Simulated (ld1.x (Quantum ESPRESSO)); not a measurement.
# Pseudopotential generation for Er: ultrasoft, LDA (PW92)

Aim: build the potential from the settings below, then test how well it stands in for the atom: other configurations, scattering, ghost states and the plane-wave cutoff that it needs.

The numbers are computed with ld1.x (Quantum ESPRESSO) 7.5 (LDA (PW92), scalar-relativistic, spin-unpolarised reference atom).

### 1 The atom and the settings

Typed settings, in words:

```json
{
 "element": "erbium (Er, Z = 68)",
 "type": "ultrasoft",
 "frozen core": "[Kr] 4d10",
 "valence charge": "22",
 "reference configuration": "4f12 5s2 5p6 5d0 6s2 6p0",
 "partial waves": "5s (bound): rcut 1.65, rcutus 2.00 bohr; 6s (bound): rcut 1.65, rcutus 2.00 bohr; 5p (bound): rcut 2.35, rcutus 2.85 bohr; 6p (bound, empty): rcut 2.35, rcutus 2.85 bohr; 5d (bound, empty): rcut 2.30, rcutus 2.50 bohr; 5d channel at 0.6 Ry: rcut 2.30, rcutus 2.50 bohr; 4f (bound): rcut 0.75, rcutus 0.80 bohr; 4f channel at 3.25 Ry: rcut 0.75, rcutus 0.80 bohr",
 "local potential": "all-electron potential smoothed inside 0.75 bohr (lloc = -2)",
 "core correction": "a·sin(br)/r model core inside 0.80 bohr",
 "augmentation charge": "PSQ, radius 0.60 bohr"
}
```

The outer shells as boxes (Hund's rule for the drawing; the calculation is spin-unpolarised):

```
[Kr] core
4d [↑↓][↑↓][↑↓][↑↓][↑↓]
4f [↑↓][↑↓][↑↓][↑↓][↑↓][↑ ][↑ ]
5s [↑↓]
5p [↑↓][↑↓][↑↓]
5d [  ][  ][  ][  ][  ]
6s [↑↓]
6p [  ][  ][  ]
```

An earlier all-electron run gives the scale for the radii.

All-electron outer shells of the reference configuration (LDA (PW92), scalar-relativistic, ld1.x):

```
shell  level (eV)  outermost node (bohr)  outermost maximum (bohr)
   4p     -313.93                   0.27                      0.49
   4d     -165.20                   0.25                      0.51
   5s      -52.02                   0.60                      1.11
   5p      -26.53                   0.65                      1.28
   6s       -3.99                   1.52                      3.30
   4f       -3.36                      –                      0.51
   6p       -1.18                   1.87                      4.74
   5d       -1.08                   0.73                      2.13
```

### 2 The generation run

Contents of Er.in:

```
 &input
   title='Er', zed=68., rel=1, dft='PW', iswitch=3,
   config='[Xe] 4f12 5d0 6s2 6p0',
   nld=4, rlderiv=3.10, eminld=-6.0, emaxld=5.0, deld=0.02
 /
 &inputp
   pseudotype=3, tm=.true., lloc=-2, rcloc=0.75,
   nlcc=.true., rcore=0.80,
   which_augfun='PSQ', rmatch_augfun=0.60,
   file_pseudopw='Er.UPF', file_wfcaegen='ae.wfc', file_wfcncgen='nc.wfc', file_beta='beta', file_chi='chi', file_wfcusgen='us.wfc'
 /
8
5S  1  0   2.00   0.00  1.65  2.00  0.0
6S  2  0   2.00   0.00  1.65  2.00  0.0
5P  2  1   6.00   0.00  2.35  2.85  0.0
6P  3  1   0.00   0.00  2.35  2.85  0.0
5D  3  2   0.00   0.00  2.30  2.50  0.0
5D  3  2   0.00   0.60  2.30  2.50  0.0
4F  4  3  12.00   0.00  0.75  0.80  0.0
4F  4  3   0.00   3.25  0.75  0.80  0.0
 &test
   configts(1)='4f12 5s2 5p6 5d0 6s2 6p0'
 /
```

Command:

```console
$ ld1.x < Er.in > Er.out
```

The output, Er.out (without the banner and most projector matrices):

```text
     Program LD1 v.7.5
     --------------------------- All-electron run ----------------------------

     Er
     scalar relativistic calculation

     atomic number is 68.00
     dft =PW   lsd =0 sic =0 latt =0  beta=0.20 tr2=1.0E-14
     Exchange-correlation= PW
                           (   1   4   0   0   0   0   0)
     mesh =1267 r(mesh) = 100.03222 a.u. xmin = -7.00 dx = 0.01250
     1 Ry =  13.60569312 eV, c = 137.03599908

     n l     nl                  e(Ry)          e(Ha)          e(eV)
     1 0     1S 1( 2.00)     -4213.3430     -2106.6715    -57325.4523
     2 0     2S 1( 2.00)      -707.9059      -353.9529     -9631.5498
     2 1     2P 1( 6.00)      -626.3537      -313.1768     -8521.9759
     3 0     3S 1( 2.00)      -158.5735       -79.2868     -2157.5024
     3 1     3P 1( 6.00)      -133.7693       -66.8847     -1820.0246
     4 0     4S 1( 2.00)       -31.2352       -15.6176      -424.9764
     4 1     4P 1( 6.00)       -23.0735       -11.5367      -313.9309
     3 2     3D 1(10.00)      -102.6669       -51.3335     -1396.8545
     5 0     5S 1( 2.00)        -3.8237        -1.9118       -52.0237
     5 1     5P 1( 6.00)        -1.9498        -0.9749       -26.5290
     4 2     4D 1(10.00)       -12.1420        -6.0710      -165.2007
     4 3     4F 1(12.00)        -0.2467        -0.1234        -3.3571
     5 2     5D 1( 0.00)        -0.0793        -0.0396        -1.0783
     6 0     6S 1( 2.00)        -0.2929        -0.1465        -3.9857
     6 1     6P 1( 0.00)        -0.0869        -0.0434        -1.1821

     final scf error:  4.7E-16 reached in  33 iterations

     Etot =  -26156.218164 Ry,  -13078.109082 Ha, -355873.477591 eV

     Ekin =   28354.541356 Ry,   14177.270678 Ha,  385783.188329 eV
     Encl =  -64212.190631 Ry,  -32106.095316 Ha, -873651.360484 eV
     Eh   =   10240.155640 Ry,    5120.077820 Ha,  139324.415163 eV
     Exc  =    -538.724528 Ry,    -269.362264 Ha,   -7329.720600 eV

     normalization and overlap integrals

     s(1S/1S) =  1.000000  <r> =   0.0204  <r2> =    0.0006  r(max) =   0.0128
     s(2S/2S) =  1.000000  <r> =   0.0865  <r2> =    0.0088  r(max) =   0.0728
     s(2P/2P) =  1.000000  <r> =   0.0767  <r2> =    0.0072  r(max) =   0.0596
     s(3S/3S) =  1.000000  <r> =   0.2256  <r2> =    0.0581  r(max) =   0.2081
     s(3P/3P) =  1.000000  <r> =   0.2247  <r2> =    0.0585  r(max) =   0.2030
     s(4S/4S) =  1.000000  <r> =   0.5084  <r2> =    0.2919  r(max) =   0.4750
     s(4P/4P) =  1.000000  <r> =   0.5394  <r2> =    0.3312  r(max) =   0.4931
     s(3D/3D) =  1.000000  <r> =   0.2039  <r2> =    0.0488  r(max) =   0.1662
     s(5S/5S) =  1.000000  <r> =   1.2525  <r2> =    1.7697  r(max) =   1.1113
     s(5P/5P) =  1.000000  <r> =   1.4986  <r2> =    2.5675  r(max) =   1.2751
     s(4D/4D) =  1.000000  <r> =   0.5840  <r2> =    0.3963  r(max) =   0.5120
     s(4F/4F) =  1.000001  <r> =   0.8323  <r2> =    0.9759  r(max) =   0.5056
     s(5D/5D) =  1.000000  <r> =   3.5344  <r2> =   16.2915  r(max) =   2.1287
     s(6S/6S) =  1.000000  <r> =   3.9623  <r2> =   17.9335  r(max) =   3.2969
     s(6P/6P) =  1.000000  <r> =   5.7727  <r2> =   38.5593  r(max) =   4.7374

     ------------------------ End of All-electron run ------------------------

     --------------------- Generating US pseudopotential ---------------------

      Generating local potential from pseudized AE potential:
      Matching radius rcloc =   0.7500
      Enforcing V''(0)=0 (lloc=-2)

      Local pseudo, rcloc= 0.745 Estimated cut-off energy=    56.57 Ry

      Computing core charge for nlcc:

       r > 0.80 : true rho core
       r < 0.80 : rho core = a sin(br)/r    a=  37.60  b=   3.33

      Integrated core pseudo-charge :  11.79
      Wfc-us  5S rcutus= 2.025  Estimated cut-off energy=    13.42 Ry
      Wfc-us  6S rcutus= 2.025  Estimated cut-off energy=    27.03 Ry
      Wfc-us  5P rcutus= 2.873  Estimated cut-off energy=    10.62 Ry
      Wfc-us  6P rcutus= 2.873  Estimated cut-off energy=    19.99 Ry
      Wfc-us  5D rcutus= 2.473  Estimated cut-off energy=    18.28 Ry
      Wfc-us  5D rcutus= 2.473  Estimated cut-off energy=    20.66 Ry
      Wfc-us  4F rcutus= 0.803  Estimated cut-off energy=   241.78 Ry
      Wfc-us  4F rcutus= 0.803  Estimated cut-off energy=   263.37 Ry

     Q pseudized with Bessel functions
     Expected ecutrho=    1554.0423 due to l1=  3   l2=  3

     ------------------- End of pseudopotential generation -------------------

     [... the all-electron block is printed once more ...]


     Computing logarithmic derivative in   3.11666
     Computing logarithmic derivative in   3.11666
     Computing the partial wave expansion
     R is outside the sphere for l=    0 j= 0.00
     R is outside the sphere for l=    0 j= 0.00
     R is outside the sphere for l=    1 j= 0.00
     R is outside the sphere for l=    1 j= 0.00
     R is outside the sphere for l=    2 j= 0.00
     R is outside the sphere for l=    2 j= 0.00
     R is outside the sphere for l=    3 j= 0.00
     R is outside the sphere for l=    3 j= 0.00

     ---------------------- Testing the pseudopotential ----------------------

     Er
     scalar relativistic calculation

     atomic number is 68.00   valence charge is 22.00
     dft =PW   lsd =0 sic =0 latt =0  beta=0.20 tr2=1.0E-14
     mesh =1267 r(mesh) = 100.03222 xmin = -7.00 dx = 0.01250

     n l     nl             e AE (Ry)        e PS (Ry)    De AE-PS (Ry)
     4 3     4F   1(12.00)       -0.24675       -0.24659       -0.00015
     1 0     5S   1( 2.00)       -3.82367       -3.82365       -0.00002
     2 1     5P   1( 6.00)       -1.94984       -1.94982       -0.00002
     3 2     5D   1( 0.00)       -0.07925       -0.07925       -0.00001
     2 0     6S   1( 2.00)       -0.29294       -0.29294       -0.00000
     3 1     6P   1( 0.00)       -0.08688       -0.08688        0.00000

     eps = 4.5E-15  iter =  9

     Etot =  -26156.218164 Ry,  -13078.109082 Ha, -355873.477591 eV
     Etotps =  -418.918295 Ry,    -209.459147 Ha,   -5699.673759 eV

     Ekin =     280.783680 Ry,     140.391840 Ha,    3820.256590 eV
     Encl =   -1099.768835 Ry,    -549.884417 Ha,  -14963.117274 eV
     Ehrt =     373.870794 Ry,     186.935397 Ha,    5086.771291 eV
     Ecxc =     -78.639818 Ry,     -39.319909 Ha,   -1069.949235 eV
     (Ecc =     -29.008793 Ry,     -14.504396 Ha,    -394.684731 eV)
     Epseu=     104.835884 Ry,      52.417942 Ha,    1426.364868 eV

     ---------------------- End of pseudopotential test ----------------------
```

Wall time 3.6 s (1 thread of Intel Xeon Platinum 8488C, shared host). (Generation and the later configuration tests together.)

All-electron and pseudo partial waves u(r) = r·R(r), from the program's wave files:

```tsv
r (bohr)	5d AE	5d PS
0.143	0.1259	0.0010
0.285	-0.0785	0.0080
0.428	-0.1984	0.0258
0.570	-0.1454	0.0571
0.713	-0.0181	0.1029
0.855	0.1166	0.1607
0.998	0.2343	0.2271
1.140	0.3271	0.2957
1.283	0.3972	0.3619
1.425	0.4475	0.4196
1.568	0.4826	0.4659
1.710	0.5054	0.4986
1.853	0.5192	0.5186
1.995	0.5260	0.5277
2.138	0.5277	0.5291
2.280	0.5255	0.5259
2.423	0.5204	0.5204
2.565	0.5134	0.5134
2.708	0.5048	0.5048
2.850	0.4953	0.4953
2.992	0.4849	0.4849
3.135	0.4740	0.4740
3.278	0.4627	0.4627
3.420	0.4512	0.4512
3.563	0.4395	0.4395
3.705	0.4277	0.4277
```

### 3 Testing the new file in other configurations

Contents of Er.test.in:

```
 &input
   title='Er', zed=68., rel=1, dft='PW', iswitch=2,
   config='[Xe] 4f12 5d0 6s2 6p0'
 /
 &test
   file_pseudo='Er.UPF', nconf=10,
   configts(1)='4f12 5s2 5p6 5d0 6s2 6p0',
   configts(2)='4f12 5s2 5p6 5d0 6s1 6p0',
   configts(3)='4f12 5s2 5p6 5d0 6s0 6p0',
   configts(4)='4f11 5s2 5p6 5d0 6s0 6p0',
   configts(5)='4f12 5s2 5p6 5d0 6s1.5 6p0',
   configts(6)='4f12 5s2 5p6 5d1 6s0 6p0',
   configts(7)='4f12 5s2 5p6 5d0 6s0 6p2',
   configts(8)='4f11 5s2 5p6 5d1 6s1 6p0',
   configts(9)='4f12 5s2 5p6 5d0 6s2 6p0', lsdts(9)=1,
   configts(10)='4f12 5s2 5p6 5d0 6s1 6p0', lsdts(10)=1
 /
```

Command:

```console
$ ld1.x < Er.test.in > Er.test.out
```

Er.test.out, the pseudopotential blocks, each with the warnings that came before it:

```text
     ---------------------- Testing the pseudopotential ----------------------

     Er
     scalar relativistic calculation

     atomic number is 68.00   valence charge is 22.00
     dft =PW   lsd =0 sic =0 latt =0  beta=0.20 tr2=1.0E-14
     mesh =1267 r(mesh) = 100.03222 xmin = -7.00 dx = 0.01250

     n l     nl             e AE (Ry)        e PS (Ry)    De AE-PS (Ry)
     4 3     4F   1(12.00)       -0.24675       -0.24659       -0.00015
     1 0     5S   1( 2.00)       -3.82367       -3.82365       -0.00002
     2 1     5P   1( 6.00)       -1.94984       -1.94982       -0.00002
     3 2     5D   1( 0.00)       -0.07925       -0.07925       -0.00001
     2 0     6S   1( 2.00)       -0.29294       -0.29294       -0.00000
     3 1     6P   1( 0.00)       -0.08688       -0.08688        0.00000

     eps = 4.5E-15  iter =  9

     Etot =  -26156.218164 Ry,  -13078.109082 Ha, -355873.477593 eV
     Etotps =  -418.918295 Ry,    -209.459147 Ha,   -5699.673759 eV

     Ekin =     280.783680 Ry,     140.391840 Ha,    3820.256590 eV
     Encl =   -1099.768835 Ry,    -549.884417 Ha,  -14963.117274 eV
     Ehrt =     373.870794 Ry,     186.935397 Ha,    5086.771291 eV
     Ecxc =     -78.639818 Ry,     -39.319909 Ha,   -1069.949235 eV
     (Ecc =     -29.008793 Ry,     -14.504396 Ha,    -394.684731 eV)
     Epseu=     104.835884 Ry,      52.417942 Ha,    1426.364868 eV

     ---------------------- End of pseudopotential test ----------------------

     ---------------------- Testing the pseudopotential ----------------------

     Er
     [...]
     n l     nl             e AE (Ry)        e PS (Ry)    De AE-PS (Ry)
     4 3     4F   1(12.00)       -0.73681       -0.73780        0.00099
     1 0     5S   1( 2.00)       -4.31912       -4.32044        0.00132
     2 1     5P   1( 6.00)       -2.44368       -2.44474        0.00106
     3 2     5D   1( 0.00)       -0.51023       -0.51057        0.00034
     2 0     6S   1( 1.00)       -0.68584       -0.68590        0.00006
     3 1     6P   1( 0.00)       -0.41302       -0.40724       -0.00578  !

     eps = 5.7E-16  iter =  9

     Etot =  -26155.733148 Ry,  -13077.866574 Ha, -355866.878623 eV
     Etotps =  -418.433092 Ry,    -209.216546 Ha,   -5693.072246 eV
     dEtot_ae =       0.485015 Ry
     dEtot_ps =       0.485202 Ry,   Delta E=      -0.000187 Ry

     [...]
     ---------------------- End of pseudopotential test ----------------------

     ---------------------- Testing the pseudopotential ----------------------

     Er
     [...]
     n l     nl             e AE (Ry)        e PS (Ry)    De AE-PS (Ry)
     4 3     4F   1(12.00)       -1.30493       -1.31053        0.00560  !
     1 0     5S   1( 2.00)       -4.89487       -4.90028        0.00541  !
     2 1     5P   1( 6.00)       -3.01511       -3.01968        0.00457
     3 2     5D   1( 0.00)       -1.00410       -1.00614        0.00204
     2 0     6S   1( 0.00)       -1.09403       -1.09472        0.00069
     3 1     6P   1( 0.00)       -0.74535       -0.69716       -0.04819  !

     eps = 5.5E-15  iter = 12

     Etot =  -26154.839323 Ry,  -13077.419661 Ha, -355854.717507 eV
     Etotps =  -417.538597 Ry,    -208.769299 Ha,   -5680.902021 eV
     dEtot_ae =       1.378841 Ry
     dEtot_ps =       1.379697 Ry,   Delta E=      -0.000856 Ry

     [...]
     ---------------------- End of pseudopotential test ----------------------

     Warning: n=2, l=1 expected 0 nodes, found 2
     ---------------------- Testing the pseudopotential ----------------------

     Er
     [...]
     n l     nl             e AE (Ry)        e PS (Ry)    De AE-PS (Ry)
     4 3     4F   1(11.00)       -2.63071       -2.77675        0.14604  !
     1 0     5S   1( 2.00)       -6.04778       -6.13813        0.09036  !
     2 1     5P   1( 6.00)       -4.08984       -4.15715        0.06730  !
     3 2     5D   1( 0.00)       -1.85230       -1.89386        0.04156  !
     2 0     6S   1( 0.00)       -1.73864       -1.75720        0.01856  !
     3 1     6P   1( 0.00)       -1.29035       -1.08718       -0.20316  !

     eps = 7.1E-15  iter = 13

     Etot =  -26152.887813 Ry,  -13076.443907 Ha, -355828.165868 eV
     Etotps =  -415.522576 Ry,    -207.761288 Ha,   -5653.472657 eV
     dEtot_ae =       3.330350 Ry
     dEtot_ps =       3.395718 Ry,   Delta E=      -0.065368 Ry

     [...]
     ---------------------- End of pseudopotential test ----------------------

     ---------------------- Testing the pseudopotential ----------------------

     Er
     [...]
     n l     nl             e AE (Ry)        e PS (Ry)    De AE-PS (Ry)
     4 3     4F   1(12.00)       -0.48032       -0.48040        0.00008
     1 0     5S   1( 2.00)       -4.05972       -4.06009        0.00037
     2 1     5P   1( 6.00)       -2.18536       -2.18564        0.00028
     3 2     5D   1( 0.00)       -0.28374       -0.28380        0.00006
     2 0     6S   1( 1.50)       -0.48310       -0.48309       -0.00001
     3 1     6P   1( 0.00)       -0.24284       -0.24187       -0.00097

     eps = 7.6E-16  iter =  8

     Etot =  -26156.024851 Ry,  -13078.012425 Ha, -355870.847438 eV
     Etotps =  -418.724915 Ry,    -209.362458 Ha,   -5697.042698 eV
     dEtot_ae =       0.193313 Ry
     dEtot_ps =       0.193379 Ry,   Delta E=      -0.000067 Ry

     [...]
     ---------------------- End of pseudopotential test ----------------------

     ---------------------- Testing the pseudopotential ----------------------

     Er
     [...]
     n l     nl             e AE (Ry)        e PS (Ry)    De AE-PS (Ry)
     4 3     4F   1(12.00)       -0.62274       -0.61825       -0.00450
     1 0     5S   1( 2.00)       -4.19731       -4.19380       -0.00351
     2 1     5P   1( 6.00)       -2.32852       -2.32641       -0.00212
     3 2     5D   1( 1.00)       -0.43662       -0.43598       -0.00064
     2 0     6S   1( 0.00)       -0.63305       -0.63304       -0.00001
     3 1     6P   1( 0.00)       -0.37615       -0.37403       -0.00213

     eps = 2.9E-15  iter = 11

     Etot =  -26155.546485 Ry,  -13077.773242 Ha, -355864.338934 eV
     Etotps =  -418.246021 Ry,    -209.123010 Ha,   -5690.527011 eV
     dEtot_ae =       0.671679 Ry
     dEtot_ps =       0.672274 Ry,   Delta E=      -0.000595 Ry

     [...]
     ---------------------- End of pseudopotential test ----------------------
```


Excitation and ionisation energies from 4f12 5s2 5p6 5d0 6s2 6p0, with the error of the potential. A star marks tests that logged a warning.

```csv
valence configuration,charge,ΔE all-electron (eV),error AE − PS (meV)
4f12 5s2 5p6 5d0 6s1 6p0,+1,6.599,-2.5
4f12 5s2 5p6 5d0 6s0 6p0,+2,18.760,-12
4f11 5s2 5p6 5d0 6s0 6p0 *,+3,45.312,-889
4f12 5s2 5p6 5d0 6s1.5 6p0,+0.5,2.630,-0.9
4f12 5s2 5p6 5d1 6s0 6p0,+1,9.139,-8.1
```

### 4 Does it scatter like the atom?

Taken from the files of the generation run. The phase is arctan(r·u′/u) with u = r·R, unwrapped, with energies in Ry. A pole is an energy at which the radial function vanishes at the test radius. The pseudo phase is shifted by a multiple of π to meet the all-electron one at the reference energy. Levels narrower than the energy grid can be missing from the poles. Left out: s, p, where the overlap operator is not positive , so their phases aren't trusted. The last column is the largest difference on the grid between −1 and +1 Ry.

| channel | radius (bohr) | reference (Ry) | poles AE | poles PS | window around the reference with phases within 0.05 rad (Ry) | largest difference near zero (rad) |
| --- | --- | --- | --- | --- | --- | --- |
| d | 3.12 | -0.08 | 0.56 | 0.56, 4.48 | below 2.3 | 0.000 |
| f | 3.12 | -0.25 | -0.23, 3.15 | -0.23, 3.15 | the whole range | 0.002 |

Phases (rad) along the scan:

```tsv
E (Ry)	f AE	f PS	d AE	d PS
-6.00	1.446	1.446	1.439	1.439
-5.48	1.441	1.441	1.433	1.433
-4.96	1.435	1.435	1.425	1.425
-4.44	1.429	1.429	1.417	1.417
-3.92	1.421	1.421	1.407	1.406
-3.40	1.411	1.411	1.394	1.394
-2.88	1.400	1.400	1.377	1.377
-2.36	1.387	1.387	1.355	1.355
-1.84	1.369	1.369	1.323	1.323
-1.32	1.344	1.344	1.269	1.269
-0.80	1.305	1.305	1.148	1.148
-0.28	0.916	0.918	0.540	0.540
0.24	-1.933	-1.933	-1.353	-1.353
0.76	-2.130	-2.130	-1.643	-1.643
1.28	-2.819	-2.818	-1.789	-1.789
1.80	-4.131	-4.131	-2.001	-2.004
2.32	-4.518	-4.517	-2.735	-2.786
2.84	-4.659	-4.659	-4.107	-4.160
3.36	-4.744	-4.744	-4.462	-4.495
3.88	-4.820	-4.820	-4.586	-4.620
4.40	-4.923	-4.923	-4.653	-4.700
4.92	-5.163	-5.163	-4.699	-4.792
```

### 5 Cutoff and ghost test in a Bessel basis

This step uses the generator's waves and projectors in a separate script. Basis: spherical Bessel functions vanishing at 20 bohr, q² up to the cutoff; potential fixed at the reference.

No cutoffs are read. The overlap operator is not positive in s, p (lowest eigenvalue -1.509), so the test is not defined there. The ghost test is not conclusive.

### 6 Summary of results

| quantity | value |
| --- | --- |
| cutoffs | not determined |
| bound ghosts | not determined |
| largest test error (AE − PS) | -889 meV, for 4f11 5s2 5p6 5d0 6s0 6p0 (this test logged a warning) (4 tests unsolved) |
| largest phase difference near zero energy, channels read | 0.002 rad |
| lowest eigenvalue of the overlap (Bessel basis) | -1.509 (p) |
| density cutoff estimated by the generator | 1554 Ry |

What this shows: The overlap operator is not positive definite in s, p, so a plane-wave run would break down once the basis is large enough. The worst unpolarised test, 4f11 5s2 5p6 5d0 6s0 6p0, is off by 889 meV on 45.3 eV; by total energies transferability rates as poor. That test lies far up in energy; among those under 40 eV, nearer to bonding, the largest error is 12 meV. The test run broke off, so later configurations gave nothing; the verdict rests on few tests. No cutoffs are read. Ghosts could not be judged. Near zero energy the phases of the channels with partial waves that could be evaluated agree within 0.002 rad. All of this concerns the isolated atom, not yet a solid.
